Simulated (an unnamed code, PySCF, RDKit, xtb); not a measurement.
**BGeH4BrO: which of the isomers drawn lies lowest?**

A sample of isomers of BGeH4BrO is drawn. Aim: find which of them has the lowest free energy at 298.15 K, then its properties. The sample is small against all isomers, and the most stable one of this formula need not be in it.

The funnel: GFN2-xTB relaxations, single points with a density functional, relaxations at B3LYP-D3(BJ)/def2-SVP, harmonic vibrations, and a last energy at a higher level. All values are calculated.

7 further runs of the same task are left out: 1 that didn't finish, 6 set aside as unsound or not needed.

## (1) Drawing up candidates

Isomers were drawn by moving bonds and hydrogen atoms under normal valences; this is a sample, not all of them. O–O, O–halogen and N–halogen bonds and N–N–N chains are not drawn. That gives 6 candidates.

```csv
label,SMILES,spin
c057,B[O][GeH2][Br],singlet
c090,O[BH][GeH2][Br],singlet
c102,[BH2][Ge@H]([OH])[Br],singlet
c266,O[B]([GeH3])Br,singlet
c444,[OH][GeH2][BH]Br,singlet
c714,[GeH3][O]BBr,singlet
```

Candidates are built by distance geometry, with a force field where one applies, in up to four conformers (letters a to d). 4 starts with atoms placed at random are added, to find patterns that the rules miss.

**Question.** With final energies at CCSD(T)/def2-SVP + MP2/def2-TZVPP - MP2/def2-SVP, which structure will this search put lowest in free energy, and by what margin?

| quantity | value |
| --- | --- |
| lowest structure found | [GeH3][O]BBr, singlet, Cs |
| next finalist | B[O][GeH2][Br], singlet, 3.0 kcal/mol higher in G |
| share at equilibrium, among the finalists | 99.3 % |
| harmonic wavenumbers, lowest and highest (B3LYP-D3(BJ)/def2-SVP) | 83 and 2648 cm⁻¹ |
| rotational constants, same geometry | 0.259, 0.03335, 0.02989 cm⁻¹ |
| dipole moment (PBE0/def2-TZVPD) | 2.28 D |
| HOMO energy (PBE0/def2-TZVPD) | -8.25 eV |
| LUMO energy (PBE0/def2-TZVPD) | -0.52 eV |
| HOMO–LUMO gap (PBE0/def2-TZVPD) | 7.73 eV |
| lowest excitation (TD-CAM-B3LYP/def2-SVPD) | 6.37 eV (f = 0.001) |
| strongest of the states computed, same level | 7.52 eV (f = 0.075) |
| lowest triplet excitation, same level, Tamm-Dancoff | 6.03 eV |
| vertical ionisation energy | 10.50 eV |
| vertical electron affinity | -0.79 eV (unbound: the value depends on the basis) |
| vertical triplet less singlet | +5.90 eV |

`[GeH3][O]BBr` comes out lowest. The margin of 3.0 kcal/mol over the next finalist is beyond the usual error of the last level; it says nothing of structures that weren't ranked. HF/STO-3G, r2SCAN-D4/def2-SVP, B3LYP-D3(BJ)/def2-SVP, HF/def2-SVP and MP2/def2-SVP already put its bonding pattern lowest among the structures in one piece; GFN2-xTB favours the singlet B[O][GeH2][Br]. Lowest found is not proven lowest: the search is finite, and each finalist counts with one conformer. Only 6 drawn patterns were tried, so whole families of isomers are missing, and the result ranks this sample alone.

Hardware: 54 of the runs behind this (inputs of 8 atoms; 1 unconverged or failed) on 2 threads of Intel Xeon at 2.5 GHz (Skylake/Cascade Lake). One program was a development build of the unnamed code.
